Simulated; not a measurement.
# MoW3: a trial structure relaxed

Where does MoW3 go from the start given, A15 type (Pm-3n, No. 223)?

Program: an electronic-structure code. Level of theory: DFT PBE, scalar-relativistic, plane waves, PAW. These are calculated values, not measurements.

## Step 1: The structure to begin with

It takes space group Pm-3n (No. 223, cubic). Conventional cell: a = 5.067 Å, b = 5.067 Å, c = 5.067 Å, α = 90.00°, β = 90.00°, γ = 90.00°. Around Mo (site symmetry m-3) lie 12 W at 2.83 Å. Around W (site symmetry -4m2) lie 2 W at 2.53 Å and 4 Mo at 2.83 Å.

Structure file:

```cif
data_structure
_symmetry_space_group_name_H-M 'P 1'
_symmetry_Int_Tables_number 1
_cell_length_a 5.0672
_cell_length_b 5.0672
_cell_length_c 5.0672
_cell_angle_alpha 90.000
_cell_angle_beta 90.000
_cell_angle_gamma 90.000
_cell_volume 130.10
loop_
_atom_site_label
_atom_site_type_symbol
_atom_site_fract_x
_atom_site_fract_y
_atom_site_fract_z
_atom_site_occupancy
Mo1 Mo 0.00000 0.00000 0.00000 1
Mo2 Mo 0.50000 0.50000 0.50000 1
W1 W 0.00000 0.50000 0.25000 1
W2 W 0.00000 0.50000 0.75000 1
W3 W 0.25000 0.00000 0.50000 1
W4 W 0.75000 0.00000 0.50000 1
W5 W 0.50000 0.75000 0.00000 1
W6 W 0.50000 0.25000 0.00000 1
```

## Step 2: A first look at the start

Input file input.yaml:

```yaml
crystal:
  lattice:
    - [5.0671502887, 0.0, 0.0]
    - [0.0, 5.0671502887, 0.0]
    - [0.0, 0.0, 5.0671502887]
  atoms:
    - { symbol: Mo, position: [0.0, 0.0, 0.0] }
    - { symbol: Mo, position: [0.5, 0.5, 0.5] }
    - { symbol: W, position: [0.0, 0.5, 0.25] }
    - { symbol: W, position: [0.0, 0.5, 0.75] }
    - { symbol: W, position: [0.25, 0.0, 0.5] }
    - { symbol: W, position: [0.75, 0.0, 0.5] }
    - { symbol: W, position: [0.5, 0.75, 0.0] }
    - { symbol: W, position: [0.5, 0.25, 0.0] }
basis:
  ecutwfc: 420
kpoints:
  mp_grid: { grid: [4, 4, 4] }
hamiltonian:
  xc: pbe
scf:
  occupations: { method: gaussian, width: 0.1 }
  lower_state_search: "off"
output:
  forces: true
  stress: true
  eigenvalues: true
```

The run is started by

```bash
$ dft run input.yaml --threads 1 --pin off --max-ram 2560MiB --backend cpu --events-out ev --progress --plain --runs-dir out
```

Standard output, shortened:

```text
[...]
SCF converged after 6 iterations
Free energy (F): -72220.228842 eV
[...]
E sigma→0 (E₀):  -72220.225800 eV
Entropy (-TS):   -0.006085 eV (-0.761 meV/atom)
Fermi energy:    21.360616 eV
[...]
--- Forces (eV/Å), atoms counted from 1 ---
  atom   1  Mo     0.00000000     0.00000000     0.00000000
  atom   2  Mo     0.00000000    -0.00000000    -0.00000000
  atom   3  W      0.00000000     0.00000000     0.00000000
  atom   4  W      0.00000000    -0.00000000     0.00000000
  atom   5  W     -0.00000000     0.00000000    -0.00000000
  atom   6  W      0.00000000    -0.00000000    -0.00000000
  atom   7  W     -0.00000000     0.00000000     0.00000000
  atom   8  W      0.00000000     0.00000000     0.00000000
[...]
--- Stress (GPa, compression-positive) ---
        0.111332       0.000000       0.000000
        0.000000       0.111332       0.000000
       -0.000000      -0.000000       0.111332
  P = ⅓ Tr σ = 0.1113 GPa (1.113 kbar)
--- Band table (eV; the first three rows and the last of 10) ---
[...]
```

Wall time 6.3 s (1 thread of Intel Xeon Platinum 8259CL at 2.50GHz (Skylake/Cascade Lake), shared host); peak memory 0.47 GiB.

From the probe: pressure 0.1 GPa, largest force 0.00 eV/Å, gap on this mesh none (metal). By this gap the next run takes a mesh of 8×8×8.

## Step 3: Full relaxation

input.yaml: that of step 2 with these lines changed.

```diff
@@ -17,3 +17,3 @@
 kpoints:
-  mp_grid: { grid: [4, 4, 4] }
+  mp_grid: { grid: [8, 8, 8] }
 hamiltonian:
@@ -22,3 +22,2 @@
   occupations: { method: gaussian, width: 0.1 }
-  lower_state_search: "off"
 output:
@@ -27 +26,6 @@
   eigenvalues: true
+relax:
+  adjacent_minimum: "off"
+  f_tol: 0.01
+  max_steps: 80
+  cell: { stress_tol: 0.05 }
```

The run is started by

```bash
$ dft run input.yaml --threads 1 --pin off --max-ram 2560MiB --backend cpu --events-out ev --progress --plain --runs-dir out
```

Standard output:

```text
Warning: RAYON_NUM_THREADS=1 ignored (pool sized by the plan → 1); use --threads N
Engine: dft, x86_64-unknown-linux-gnu
Pseudopotentials: kind: paw
Pseudopotential: Mo, paw, valence charge 14, recommended cutoff 420 eV (normal), Mo.paw
Pseudopotential: W, paw, valence charge 14, recommended cutoff 420 eV (normal), W.paw
Functional definition: PBE
  parameter kappa = 0.804
  parameter beta = 0.06672455060314922
  exchange = pbe_x(kappa = kappa, mu = beta*pi^2/3)
  correlation = pbe_c(beta = beta)
Crystal: 8 atoms, lattice volume = 130.104 Å³
Basis set: ecut = 420 eV, 2517 PW (Γ), exchange–correlation on 72×72×72 points (8 copies of the dense FFT grid, shifted against one another)
Bands: 68, of which v1, the nominal top of the filled ones, is band 56 counted from 1 (55 counted from 0)
Symmetry: 48 space group operations
Space group: Pm-3n (ITA 223), of the structure as read, at distance tolerance 5.1e-5 Å
k-points: 35 of 512
Non-local potential: Mo, projectors of the file, l = 0: 3, l = 1: 2, l = 2: 2, l = 3: 1
Non-local potential: W, projectors of the file, l = 0: 3, l = 1: 2, l = 2: 2, l = 3: 1
PAW form: soft (Blöchl's): semilocal exchange-correlation on the pseudo side does not see the compensation charge
PAW one-centre angular grid: Mo, 590 points (default); XC on 64 Gauss nodes
PAW one-centre angular grid: W, 590 points (default); XC on 64 Gauss nodes
Initial density: superposition of atomic densities (neutral atoms: chi_scale 0, normalization atom), corrected by the library's trained network
Initial wavefunctions: pseudopotential atomic-orbital guess
Functional: x = pbe(κ = 0.804, μ = 0.2195149727645171), c = pbe(β = 0.06672455060314922)
SCF iter   1: F=—  HF=-72220.183693 eV  |F-HF|=—  |Δ(HF+E_count)|=         —  Δρ=5.65e-3  dr2=4.11e-2  ethr=1.77e-3  ⟨swp⟩=4.3  Hψ=8871  notcnv=0
preconditioner: auto → Kerker (q_TF=auto, 2.661 Å⁻¹)  [metal: Δε(μ)=0.071 eV  Ē_g=4.802 eV  σ=0.100 eV  W_gap=0.37  n_scr=32 (ndim 8)  ℏωp=22.6 eV  f_vac=0.000  D(μ)=2.24/eV (n_scr^D=18)]
SCF iter   2: F=—  HF=-72220.178708 eV  |F-HF|=—  |Δ(HF+E_count)|=   4.98e-3  Δρ=3.11e-3  dr2=1.04e-2  ethr=3.67e-5  ⟨swp⟩=1.0  Hψ=2767  notcnv=0
SCF iter   3: F=—  HF=-72220.177113 eV  |F-HF|=—  |Δ(HF+E_count)|=   1.60e-3  Δρ=3.77e-4  dr2=1.12e-4  ethr=9.25e-6  ⟨swp⟩=2.0  Hψ=2795  notcnv=0
SCF iter   4: F=—  HF=-72220.177101 eV  |F-HF|=—  |Δ(HF+E_count)|=   1.24e-5  Δρ=5.41e-5  dr2=2.00e-6  ethr=9.99e-8  ⟨swp⟩=2.1  Hψ=3059  notcnv=0
SCF iter   5: F=—  HF=-72220.177015 eV  |F-HF|=—  |Δ(HF+E_count)|=   8.57e-5  Δρ=8.79e-6  dr2=7.91e-8  ethr=1.79e-9  ⟨swp⟩=2.3  Hψ=3330  notcnv=0
SCF iter   6: F=-72220.177015 eV  HF=-72220.177015 eV  |F-HF|=1.05e-9  |Δ(HF+E_count)|=   9.78e-9  Δρ=1.50e-6  dr2=2.71e-9  ethr=7.06e-11  ⟨swp⟩=7.1  Hψ=8842  notcnv=0
SCF 1 converged in 6 iterations: F = -72220.177015 eV  dr2 = 2.71e-9
relax step   1: F+E_penalty+E_count = -72220.17701510 eV  Δ(F+E_penalty+E_count) = +0.000e0 eV  max|allowed force component| = 2.920e-17 eV/Å  Δτ_max = 0.0000 Å  P = +0.522 GPa  Ω = 130.104 Å³  (6 SCF iters, dr2 threshold 1.00e-7 eV, accepted)
Crystal: 8 atoms, lattice volume = 131.063 Å³
Basis set: ecut = 420 eV, 2553 PW (Γ), exchange–correlation on 72×72×72 points (8 copies of the dense FFT grid, shifted against one another)
Initial density: handed on by an earlier stage of this run
Initial wavefunctions: those handed on with the density
iter 1 solved again at ethr=5.84e-7 eV; its pass at ethr=3.10e-3 eV (dr2=6.55e-4 eV) is discarded
SCF iter   1: F=—  HF=-72220.173565 eV  |F-HF|=—  |Δ(HF+E_count)|=         —  Δρ=4.71e-4  dr2=5.15e-4  ethr=5.84e-7  ⟨swp⟩=2.1  Hψ=10556  notcnv=0
preconditioner: auto → Kerker (q_TF=auto, 2.658 Å⁻¹)  [metal: Δε(μ)=0.064 eV  Ē_g=4.758 eV  σ=0.100 eV  W_gap=0.33  n_scr=32 (ndim 8)  ℏωp=22.5 eV  f_vac=0.000  D(μ)=2.20/eV (n_scr^D=6)]
SCF iter   2: F=—  HF=-72220.173442 eV  |F-HF|=—  |Δ(HF+E_count)|=   1.24e-4  Δρ=2.50e-4  dr2=1.14e-4  ethr=4.60e-7  ⟨swp⟩=1.3  Hψ=2438  notcnv=0
SCF iter   3: F=—  HF=-72220.173433 eV  |F-HF|=—  |Δ(HF+E_count)|=   8.89e-6  Δρ=4.09e-5  dr2=3.11e-6  ethr=1.02e-7  ⟨swp⟩=2.0  Hψ=2704  notcnv=0
iter 4 did not close the SCF: its close was put off for the readings that it lacked (scf_convergence_deferred on its scf_iter line)
SCF iter   4: F=-72220.173432 eV  HF=-72220.173432 eV  |F-HF|=1.37e-8  |Δ(HF+E_count)|=   4.13e-7  Δρ=6.42e-6  dr2=4.48e-8  ethr=2.78e-9  ⟨swp⟩=2.0  Hψ=3040  notcnv=0
iter 5 did not close the SCF: its close was put off for the readings that it lacked (scf_convergence_deferred on its scf_iter line)
SCF iter   5: F=-72220.173432 eV  HF=-72220.173432 eV  |F-HF|=6.40e-10  |Δ(HF+E_count)|=   1.57e-9  Δρ=1.35e-6  dr2=1.50e-9  ethr=4.00e-11  ⟨swp⟩=2.0  Hψ=3226  notcnv=0
SCF iter   6: F=-72220.173432 eV  HF=-72220.173432 eV  |F-HF|=2.91e-11  |Δ(HF+E_count)|=  3.49e-10  Δρ=2.30e-7  dr2=7.40e-11  ethr=1.34e-12  ⟨swp⟩=1.1  Hψ=6624  notcnv=0
SCF 2 converged in 6 iterations: F = -72220.173432 eV  dr2 = 7.40e-11
relax step   2: F+E_penalty+E_count = -72220.17343234 eV  Δ(F+E_penalty+E_count) = +3.583e-3 eV  max|allowed force component| = 6.577e-17 eV/Å  Δτ_max = 0.0000 Å  P = -1.571 GPa  Ω = 131.063 Å³  energy of the carried Pulay correction = -4.052e-4 eV  (6 SCF iters, dr2 threshold 6.81e-7 eV, rejected (line search))
Crystal: 8 atoms, lattice volume = 130.342 Å³
iter 1 solved again at ethr=3.22e-7 eV; its pass at ethr=3.10e-3 eV (dr2=3.61e-4 eV) is discarded
SCF iter   1: F=—  HF=-72220.177406 eV  |F-HF|=—  |Δ(HF+E_count)|=         —  Δρ=3.52e-4  dr2=2.84e-4  ethr=3.22e-7  ⟨swp⟩=2.0  Hψ=10530  notcnv=0
preconditioner: auto → Kerker (q_TF=auto, 2.660 Å⁻¹)  [metal: Δε(μ)=0.065 eV  Ē_g=4.786 eV  σ=0.100 eV  W_gap=0.33  n_scr=32 (ndim 8)  ℏωp=22.5 eV  f_vac=0.000  D(μ)=2.22/eV (n_scr^D=18)]
SCF iter   2: F=—  HF=-72220.177388 eV  |F-HF|=—  |Δ(HF+E_count)|=   1.74e-5  Δρ=1.87e-4  dr2=6.34e-5  ethr=2.54e-7  ⟨swp⟩=1.3  Hψ=2437  notcnv=0
SCF iter   3: F=—  HF=-72220.177294 eV  |F-HF|=—  |Δ(HF+E_count)|=   9.44e-5  Δρ=3.03e-5  dr2=1.67e-6  ethr=5.66e-8  ⟨swp⟩=2.0  Hψ=2718  notcnv=0
SCF iter   4: F=—  HF=-72220.177297 eV  |F-HF|=—  |Δ(HF+E_count)|=   3.59e-6  Δρ=4.64e-6  dr2=2.21e-8  ethr=1.49e-9  ⟨swp⟩=2.0  Hψ=3064  notcnv=0
SCF iter   5: F=—  HF=-72220.177297 eV  |F-HF|=—  |Δ(HF+E_count)|=  7.28e-11  Δρ=9.66e-7  dr2=7.56e-10  ethr=1.97e-11  ⟨swp⟩=2.0  Hψ=3232  notcnv=0
SCF iter   6: F=-72220.177297 eV  HF=-72220.177297 eV  |F-HF|=4.37e-11  |Δ(HF+E_count)|=  1.46e-10  Δρ=1.63e-7  dr2=3.71e-11  ethr=1.00e-12  ⟨swp⟩=5.0  Hψ=8388  notcnv=0
SCF 3 converged in 6 iterations: F = -72220.177297 eV  dr2 = 3.71e-11
relax step   3: F+E_penalty+E_count = -72220.17729740 eV  Δ(F+E_penalty+E_count) = -2.823e-4 eV  max|allowed force component| = 2.421e-17 eV/Å  Δτ_max = 0.0000 Å  P = -0.005 GPa  Ω = 130.342 Å³  energy of the carried Pulay correction = -1.008e-4 eV  (6 SCF iters, accepted)
Initial wavefunctions: pseudopotential atomic-orbital guess (no wavefunctions were taken with the density)
iter 1 solved again at ethr=2.95e-9 eV; its pass at ethr=3.10e-3 eV (dr2=3.31e-6 eV) is discarded
SCF iter   1: F=—  HF=-72220.177494 eV  |F-HF|=—  |Δ(HF+E_count)|=         —  Δρ=5.70e-6  dr2=5.99e-9  ethr=2.95e-9  ⟨swp⟩=4.5  Hψ=16570  notcnv=0
preconditioner: auto → Kerker (q_TF=auto, 2.660 Å⁻¹)  [metal: Δε(μ)=0.064 eV  Ē_g=4.786 eV  σ=0.100 eV  W_gap=0.33  n_scr=32 (ndim 8)  ℏωp=22.5 eV  f_vac=0.000  D(μ)=2.21/eV (n_scr^D=18)]
SCF iter   2: F=—  HF=-72220.177409 eV  |F-HF|=—  |Δ(HF+E_count)|=   8.58e-5  Δρ=2.99e-6  dr2=1.68e-9  ethr=5.35e-12  ⟨swp⟩=2.3  Hψ=4366  notcnv=0
iter 3 did not close the SCF: its close was put off for the readings that it lacked (scf_convergence_deferred on its scf_iter line)
SCF iter   3: F=-72220.177409 eV  HF=-72220.177409 eV  |F-HF|=1.46e-11  |Δ(HF+E_count)|=  3.78e-10  Δρ=3.21e-7  dr2=3.18e-11  ethr=1.50e-12  ⟨swp⟩=2.1  Hψ=4261  notcnv=0
iter 4 did not close the SCF: its close was put off for the readings that it lacked (scf_convergence_deferred on its scf_iter line)
SCF iter   4: F=-72220.177409 eV  HF=-72220.177409 eV  |F-HF|=2.91e-11  |Δ(HF+E_count)|=  1.46e-11  Δρ=1.46e-7  dr2=7.54e-12  ethr=1.00e-12  ⟨swp⟩=1.0  Hψ=2380  notcnv=0
iter 5 did not close the SCF: its close was put off for the readings that it lacked (scf_convergence_deferred on its scf_iter line)
SCF iter   5: F=-72220.177409 eV  HF=-72220.177409 eV  |F-HF|=0.00e0  |Δ(HF+E_count)|=  2.91e-11  Δρ=1.18e-8  dr2=1.16e-13  ethr=1.00e-12  ⟨swp⟩=1.0  Hψ=2380  notcnv=0
iter 6 did not close the SCF: its close was put off for the readings that it lacked (scf_convergence_deferred on its scf_iter line)
SCF iter   6: F=-72220.177409 eV  HF=-72220.177409 eV  |F-HF|=4.37e-11  |Δ(HF+E_count)|=  2.91e-11  Δρ=3.17e-9  dr2=4.76e-15  ethr=1.00e-12  ⟨swp⟩=1.0  Hψ=2380  notcnv=0
SCF iter   7: F=-72220.177409 eV  HF=-72220.177409 eV  |F-HF|=0.00e0  |Δ(HF+E_count)|=  1.46e-11  Δρ=1.13e-9  dr2=4.43e-16  ethr=1.00e-12  ⟨swp⟩=1.1  Hψ=4968  notcnv=0
SCF 4 converged in 7 iterations: F = -72220.177409 eV  dr2 = 4.43e-16
relax step   4: F+E_penalty+E_count = -72220.17740873 eV  Δ(F+E_penalty+E_count) = -1.113e-4 eV  max|allowed force component| = 2.356e-17 eV/Å  Δτ_max = 0.0000 Å  P = -0.005 GPa  Ω = 130.342 Å³  stress off target by 4.96e-3 GPa  SCF on the basis re-selected at this cell (its energy is not comparable with the rows above)  (7 SCF iters)
basis re-selected at this cell: Δ(F+E_penalty+E_count) = -1.113e-4 eV, ΔP = -0.000 GPa vs the last step (what re-selecting the basis moved, of the pressure what is left beyond the Pulay correction that the steps carried, after the strain that the cell walked since its last selection, with what the two solves' SCF thresholds leave and, on support functions, any second-order correction that the steps lacked; it is no measure of the basis error at this ecutwfc). This SCF's stress stands 4.96e-3 GPa from its target on what of the cell is left free (relax.cell.stress_tol is 5.00e-2 GPa) and its largest allowed force component is 2.36e-17 eV/Å (relax.f_tol is 1.00e-2 eV/Å): within both
SCF converged after 7 iterations
Free energy (F): -72220.177409 eV
Harris-Foulkes:  -72220.177409 eV  (|F-HF|=0.00e0)
Internal energy: -72220.166339 eV  (E = F + TS)
E sigma→0 (E₀):  -72220.171874 eV
Entropy (-TS):   -0.011070 eV (-1.384 meV/atom)
Fermi energy:    21.244682 eV
--- Per-component energies (eV) ---
  E_band       = -682.449623
  E_kinetic    = 3574.617139
  E_local      = -5393.134538  (includes V_loc(G=0)·N_el)
  E_nonlocal   = 288.069117
  E_hartree    = 1886.250962
  E_xc         = -1966.501671
  E_vxc        = -1888.037881  (∫ρ·V_xc dr)
  E_paw        = -57776.635496  (= ΣΔE_a)
  E_vpaw       = -1036.465105  (= ΣTr[D̂ρ^β])
  E_aug_tail   = -0.000280  (compensation charges beyond the density's cutoff)
  E_ewald      = -12832.831571
  E_smearing   = -0.011070  (= −TS)
  E_closure    = 0.000000  (closes the sum)
  Σ components = -72220.177409   (vs F -72220.177409, Δ=0.00e0)
--- Forces (eV/Å), atoms counted from 1 ---
  atom   1  Mo     0.00000000     0.00000000     0.00000000
  atom   2  Mo    -0.00000000    -0.00000000     0.00000000
  atom   3  W     -0.00000000     0.00000000    -0.00000000
  atom   4  W      0.00000000    -0.00000000    -0.00000000
  atom   5  W      0.00000000     0.00000000     0.00000000
  atom   6  W      0.00000000    -0.00000000    -0.00000000
  atom   7  W     -0.00000000     0.00000000     0.00000000
  atom   8  W      0.00000000    -0.00000000    -0.00000000
  max |Σ_I F_I| component: 3.59e-17 eV/Å
--- Stress (GPa, compression-positive) ---
       -0.004962      -0.000000      -0.000000
        0.000000      -0.004962      -0.000000
       -0.000000      -0.000000      -0.004962
  P = ⅓ Tr σ = -0.0050 GPa (-0.050 kbar)
--- Band table (eV; the first three rows and the last of 35) ---
  k-point 0: bands = ["-52.7114", "-52.6772", "-52.6772", "-52.5395", "-52.5395", "-52.5395", "-39.4081", "-39.4070", "-17.7912", "-17.7912", "-17.6508", "-17.1659", "-17.1659", "-17.1659", "-16.8201", "-16.8201", "-16.8201", "-16.8037", "-16.8037", "-16.8037", "-16.7059", "-16.7059", "-16.7059", "-16.0392", "-16.0392", "-16.0392", "-13.4899", "-13.4899", "-13.4899", "-13.4768", "-13.4768", "-13.4768", "12.5514", "15.5777", "15.5777", "16.9935", "16.9935", "16.9935", "17.4009", "17.6185", "17.9602", "17.9602", "17.9602", "18.6002", "18.6002", "18.6002", "18.6141", "19.1892", "19.1892", "19.3717", "19.3717", "19.3717", "19.7754", "19.7754", "20.6098", "20.6098", "20.6098", "22.6941", "22.6941", "22.6941", "22.7082", "22.7082", "22.9549", "22.9549", "22.9549", "24.2179", "24.2179", "25.1448"]
  k-point 1: bands = ["-52.7088", "-52.6781", "-52.6733", "-52.5452", "-52.5395", "-52.5395", "-39.4081", "-39.4071", "-17.7904", "-17.7601", "-17.6287", "-17.1629", "-17.1629", "-17.1472", "-16.8485", "-16.8485", "-16.8268", "-16.8000", "-16.7743", "-16.7743", "-16.7113", "-16.7113", "-16.7096", "-16.1103", "-16.0391", "-16.0391", "-13.4949", "-13.4884", "-13.4884", "-13.4814", "-13.4762", "-13.4762", "12.6933", "15.5057", "15.7315", "16.7029", "17.0033", "17.0033", "17.6376", "17.7691", "17.8464", "17.8464", "17.9738", "18.2445", "18.5557", "18.6629", "18.6629", "18.7890", "19.4058", "19.4058", "19.5209", "19.6848", "19.8176", "19.8310", "20.6606", "20.6606", "20.7583", "22.0116", "22.6241", "22.6241", "22.6790", "22.7359", "23.1015", "23.1015", "23.7482", "24.0473", "24.0976", "25.1323"]
  k-point 2: bands = ["-52.7028", "-52.6808", "-52.6607", "-52.5613", "-52.5395", "-52.5395", "-39.4081", "-39.4073", "-17.7870", "-17.7373", "-17.4968", "-17.1558", "-17.1558", "-17.0960", "-16.8753", "-16.8753", "-16.8492", "-16.7894", "-16.7475", "-16.7475", "-16.7220", "-16.7220", "-16.7203", "-16.3093", "-16.0390", "-16.0390", "-13.5061", "-13.4932", "-13.4853", "-13.4853", "-13.4744", "-13.4744", "13.0984", "15.3260", "16.0681", "16.3501", "17.0021", "17.0021", "17.5192", "17.6532", "17.6532", "17.8597", "18.0138", "18.0552", "18.4251", "18.7404", "18.7404", "18.8786", "19.6315", "19.6315", "19.7064", "19.8115", "20.0017", "20.0844", "20.6681", "20.6681", "21.1448", "21.3466", "22.3641", "22.3641", "22.6335", "22.8460", "23.4629", "23.4629", "23.7328", "23.7894", "24.6096", "24.9326"]
  k-point 34: bands = ["-52.6144", "-52.6144", "-52.6144", "-52.6144", "-52.6144", "-52.6144", "-39.4086", "-39.4086", "-17.0490", "-17.0490", "-17.0195", "-17.0195", "-17.0195", "-17.0195", "-17.0195", "-17.0195", "-16.7899", "-16.7899", "-16.7899", "-16.7899", "-16.7899", "-16.7899", "-16.7635", "-16.7635", "-16.7635", "-16.7635", "-13.4997", "-13.4997", "-13.4997", "-13.4997", "-13.4997", "-13.4997", "16.3342", "16.3342", "16.3342", "16.3342", "16.3342", "16.3342", "17.7030", "17.7030", "18.0938", "18.0938", "18.0938", "18.0938", "18.9759", "18.9759", "18.9759", "18.9759", "18.9759", "18.9759", "19.9195", "19.9195", "19.9195", "19.9195", "19.9195", "19.9195", "22.5228", "22.5228", "22.5228", "22.5228", "22.5228", "22.5228", "24.1814", "24.1814", "24.1814", "24.1814", "24.1814", "24.1814"]
--- Relaxed structure (3 steps of the walk, 2 accepted, 1 SCFs on fresh bases) ---
  F+E_penalty+E_count = -72220.17740873 eV   max|allowed force component| = 2.356e-17 eV/Å   (the final SCF, on the basis selected at the relaxed cell)
  cell:  # Å, volume = 130.3419 Å³
    - [5.070234703268589, -1.283953296258157e-34, -1.6049416203226962e-35]
    - [-1.6049416203226962e-35, 5.070234703268589, -1.6049416203226962e-35]
    - [-1.6049416203226962e-35, -1.6049416203226962e-35, 5.070234703268589]
  atoms:
    - { symbol: Mo, position: [-2.92917606361162e-36, 2.6848202990653496e-36, -3.464284256858516e-37] }
    - { symbol: Mo, position: [0.5, 0.5, 0.5] }
    - { symbol: W, position: [-8.506055094965105e-37, 0.5, 0.25] }
    - { symbol: W, position: [7.330672936388116e-37, 0.5, 0.7500000000000001] }
    - { symbol: W, position: [0.25, -9.588643925233393e-36, 0.5] }
    - { symbol: W, position: [0.7500000000000001, -4.4417073150435914e-36, 0.5] }
    - { symbol: W, position: [0.5, 0.7500000000000001, 4.948977509797935e-38] }
    - { symbol: W, position: [0.5, 0.25, 4.948977509797901e-38] }
```

Wall time 1.7 min (1 thread of Intel Xeon Platinum 8259CL at 2.50GHz (Skylake/Cascade Lake), shared host); peak memory 0.57 GiB.

The steps of the relaxation:

```
step  energy from step 1 (eV/cell)  largest force component (eV/Å)  pressure (GPa)  volume (Å³)
   1                        0.0000                          0.0000            0.52       130.10
   2                        0.0036                          0.0000           -1.57       131.06
   3                       -0.0003                          0.0000            0.00       130.34
   4                       -0.0004                          0.0000            0.00       130.34
```

Step 1 is the start. Step 4 repeats the geometry before it on a plane-wave basis chosen anew for that cell, so its energy need not be comparable with the rows above. Step 2 was tried and not accepted.

|  | before | after | change |
| --- | --- | --- | --- |
| a (Å) | 5.067 | 5.070 | +0.1 % |
| b (Å) | 5.067 | 5.070 | +0.1 % |
| c (Å) | 5.067 | 5.070 | +0.1 % |
| volume (Å³/atom) | 16.26 | 16.29 | +0.2 % |
| shortest distance (Å) | 2.534 | 2.535 | +0.1 % |
| space group (0.01 Å) | Pm-3n | Pm-3n | same |

Forces and stress were held to the start's 48 operations: a distortion of lower symmetry was not tested.

(Part 1 of 2 ends here.)
